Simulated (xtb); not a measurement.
# One shape, several levels: doublet InHCl2O+

Aim: a comparison of 3 runs (GFN2-xTB, GFN0-xTB, GFN1-xTB) of doublet InHCl2O+. 

Program for the calculation: xtb 6.7.1.

9 further runs of the same task are left out: 9 set aside as unsound or not needed.

### 1 Starting point

InHCl2O+ has 5 atoms, charge +1, and is taken as a doublet. SMILES of the parent species: `[OH][In]([Cl])[Cl]`. The coordinates come from a PBE0-D4/def2-TZVP relaxation. That shape belongs to the parent species and isn't relaxed for this state.

Bond lengths: O1–In2 1.961 Å, In2–Cl3 2.307 Å, In2–Cl4 2.290 Å, O1–H5 0.962 Å. Angles: O1–In2–Cl3 119.6°, O1–In2–Cl4 119.8°, Cl3–In2–Cl4 120.6°, In2–O1–H5 111.7°.

### 2 Energy and gradient at GFN2-xTB (run 1)

Contents of coord:

```
$coord angs
    -0.3478000     1.5102000    -0.1372000  O
    -0.0879000    -0.4329000    -0.1008000  In
     1.7226000    -1.3206000     1.0199000  Cl
    -1.5806000    -1.8016000    -1.1706000  Cl
     0.3436000     1.9712000     0.3472000  H
$end
```

Started as:

```
$ xtb coord --grad --gfn 2 --chrg 1 --uhf 1 > out.txt 2> xtb.err
```

Log:

```text
* xtb version 6.7.1
[...]
          :  # basis functions                  35          :
[...]
          :  # electrons                        23          :
[...]
          :  Hamiltonian                  GFN2-xTB          :
[...]
          :  net charge                          1          :
          :  unpaired electrons                  1          :
[...]
   *** convergence criteria satisfied after 40 iterations ***
[...]
         ::                     SUMMARY                     ::
         :::::::::::::::::::::::::::::::::::::::::::::::::::::
         :: total energy             -14.439578608505 Eh    ::
         :: gradient norm              0.016883948446 Eh/a0 ::
         :: HOMO-LUMO gap              3.427976052767 eV    ::
         ::.................................................::
         :: SCC energy               -14.463605181391 Eh    ::
         :: -> isotropic ES            0.133776257441 Eh    ::
         :: -> anisotropic ES         -0.007622672750 Eh    ::
         :: -> anisotropic XC         -0.004080893769 Eh    ::
         :: -> dispersion             -0.003000513449 Eh    ::
         :: repulsion energy           0.024026572886 Eh    ::
         :: add. restraining           0.000000000000 Eh    ::
         :: total charge               1.000000000428 e     ::
         :::::::::::::::::::::::::::::::::::::::::::::::::::::
[...]
        12        1.4753           -0.6712490             -18.2656 (HOMO)
        13                         -0.5452732             -14.8376 (LUMO)
[...]
     #   Z          covCN         q      C6AA      α(0)
     1   8 O        1.556    -0.325    19.510     5.959
     2  49 In       2.363     0.379   284.015    33.207
     3  17 Cl       0.787     0.261    91.572    14.638
     4  17 Cl       0.788     0.294    90.682    14.567
     5   1 H        0.843     0.390     0.499     1.107
[...]
molecular dipole:
                 x           y           z       tot (Debye)
 q only:        0.376      -1.437       0.121
   full:        0.496      -1.670       0.184       4.452
molecular quadrupole (traceless):
[...]
          | TOTAL ENERGY              -14.439578608505 Eh   |
          | GRADIENT NORM               0.016883948446 Eh/α |
          | HOMO-LUMO GAP               3.427976052767 eV   |
           -------------------------------------------------
[...]
```

Standard error:

```text
normal termination of xtb
```

It took 0.047 s on 1 thread of Intel Xeon Platinum 8488C (Sapphire Rapids), shared host.

### 3 Energy and gradient at GFN0-xTB (run 2)

Contents of mol.coord:

```
$coord
     -0.657246746145      2.853864393410     -0.259270424299  o
     -0.166106926355     -0.818062439350     -0.190484393362  in
      3.255242222280     -2.495572320181      1.927331674506  cl
     -2.986901112583     -3.404530586126     -2.212113401487  cl
      0.649309896421      3.725028136862      0.656112910470  h
$end
```

Started as:

```
$ xtb mol.coord --grad --gfn 0 --chrg 1 -u 1 -P 1 | tee out.txt
```

Log:

```text
* xtb version 6.7.1
[...]
          :  # basis functions                  36          :
[...]
          :  # electrons                        23          :
[...]
 Zeroth order Hamiltonian       ...        0 min,  0.000 sec ( 12.661%)
[...]
         ::                     SUMMARY                     ::
         :::::::::::::::::::::::::::::::::::::::::::::::::::::
         :: total energy             -11.869766388516 Eh    ::
         :: gradient norm              0.012629473278 Eh/a0 ::
         :: HOMO-LUMO gap              3.585132045129 eV    ::
         ::.................................................::
         :: H0 energy                -13.266406405514 Eh    ::
         :: repulsion energy           0.027285678765 Eh    ::
         :: electrostat energy         1.370431538306 Eh    ::
         :: -> Gsolv                   0.000000000000 Eh    ::
         ::    -> Gsasa                0.000000000000 Eh    ::
         ::    -> Gshift               0.000000000000 Eh    ::
         :: dispersion energy         -0.001077200072 Eh    ::
         :: short-range corr.          0.000000000000 Eh    ::
         :: add. restraining           0.000000000000 Eh    ::
         :: total charge               1.000000000000 e     ::
         :::::::::::::::::::::::::::::::::::::::::::::::::::::
[...]
        12        1.1537           -0.4361467             -11.8682 (HOMO)
        13                         -0.3043956              -8.2830 (LUMO)
[...]
     #   Z          covCN         q      C6AA      α(0)
     1   8 o        1.556    -0.269    18.400     5.798
     2  49 in       2.363     0.595   288.145    33.239
     3  17 cl       0.787     0.107    94.096    14.827
     4  17 cl       0.788     0.132    93.370    14.770
     5   1 h        0.843     0.435     0.421     1.018
[...]
     #   Z sym  total        # sym  WBO       # sym  WBO       # sym  WBO
 ---------------------------------------------------------------------------
     1   8 o    1.757 --     5 h    0.982     2 in   0.633
     2  49 in   2.193 --     4 cl   0.786     3 cl   0.775     1 o    0.633
     3  17 cl   0.921 --     2 in   0.775
     4  17 cl   0.941 --     2 in   0.786
     5   1 h    0.979 --     1 o    0.982
 ---------------------------------------------------------------------------
[...]
          | TOTAL ENERGY              -11.869766388516 Eh   |
          | GRADIENT NORM               0.012629473278 Eh/α |
          | HOMO-LUMO GAP               3.585132045129 eV   |
           -------------------------------------------------
[...]
```

Standard error:

```text
normal termination of xtb
```

Run time: 0.034 s. Hardware: 1 thread of Intel Xeon Platinum 8488C (Sapphire Rapids), shared host.

### 4 Energy and forces at GFN1-xTB (run 3)

Contents of .CHRG:

```
1
```

Contents of .UHF:

```
1
```

Contents of in.coord:

```
$coord angs
    -0.3478000     1.5102000    -0.1372000  O
    -0.0879000    -0.4329000    -0.1008000  In
     1.7226000    -1.3206000     1.0199000  Cl
    -1.5806000    -1.8016000    -1.1706000  Cl
     0.3436000     1.9712000     0.3472000  H
$end
```

Started as:

```
$ xtb in.coord --json --gfn1 --grad | tee out.txt
```

Log:

```text
* xtb version 6.7.1
[...]
[WARNING] Please study the warnings concerning your input carefully
-1- prog_main_parseArguments: The use of '--gfn1' is discouraged, please use '--gfn 1' next time
########################################################################
[...]
          :  # basis functions                  36          :
[...]
          :  # electrons                        23          :
[...]
          :  Hamiltonian                  GFN1-xTB          :
[...]
          :  net charge                          1          :
          :  unpaired electrons                  1          :
[...]
   *** convergence criteria satisfied after 19 iterations ***
[...]
         ::                     SUMMARY                     ::
         :::::::::::::::::::::::::::::::::::::::::::::::::::::
         :: total energy             -14.788444671558 Eh    ::
         :: gradient norm              0.018508583747 Eh/a0 ::
         :: HOMO-LUMO gap              4.958201777156 eV    ::
         ::.................................................::
         :: SCC energy               -14.825718849127 Eh    ::
         :: -> electrostatic           0.127055744081 Eh    ::
         :: repulsion energy           0.038912706738 Eh    ::
         :: dispersion energy         -0.001638529168 Eh    ::
         :: halogen bond corr.         0.000000000000 Eh    ::
         :: add. restraining           0.000000000000 Eh    ::
         :: total charge               1.000000000000 e     ::
         :::::::::::::::::::::::::::::::::::::::::::::::::::::
[...]
        12        1.4256           -0.6486515             -17.6507 (HOMO)
        13                         -0.4664410             -12.6925 (LUMO)
[...]
     #   Z sym  total        # sym  WBO       # sym  WBO       # sym  WBO
 ---------------------------------------------------------------------------
     1   8 O    1.965 --     5 H    0.848     2 In   0.843     4 Cl   0.148
                             3 Cl   0.126
     2  49 In   2.506 --     4 Cl   0.843     1 O    0.843     3 Cl   0.809
     3  17 Cl   1.166 --     2 In   0.809     4 Cl   0.230     1 O    0.126
     4  17 Cl   1.226 --     2 In   0.843     3 Cl   0.230     1 O    0.148
     5   1 H    0.864 --     1 O    0.848
 ---------------------------------------------------------------------------
[...]
          | TOTAL ENERGY              -14.788444671558 Eh   |
          | GRADIENT NORM               0.018508583747 Eh/α |
          | HOMO-LUMO GAP               4.958201777156 eV   |
           -------------------------------------------------
[...]
```

Standard error:

```text
normal termination of xtb
```

Run time: 0.039 s. Hardware: 1 thread of Intel Xeon Platinum 8488C (Sapphire Rapids), shared host.

### 5 Overview of the runs

```
run     level  energy (Eh)  HOMO energy (eV)  LUMO energy (eV)  dispersion energy (kJ/mol)  wall time
  1  GFN2-xTB   -14.439579            -18.27            -14.84                       -7.88    0.047 s
  2  GFN0-xTB   -11.869766            -11.87             -8.28                       -2.83    0.034 s
  3  GFN1-xTB   -14.788445            -17.65            -12.69                       -4.30    0.039 s
```

### 6 What came out

| quantity | value |
| --- | --- |
| run 3: total energy | -14.78844 Eh |
| run 3: HOMO energy (partly filled) | -17.65 eV |
| run 3: LUMO energy | -12.69 eV |
| run 3: dispersion energy | -4.30 kJ/mol |
| run 3: largest force on an atom | 0.654 eV/Å |

Force-field and semi-empirical energies have zeros of their own, so their totals don't compare. All runs together took 0.12 s, the longest 0.047 s.
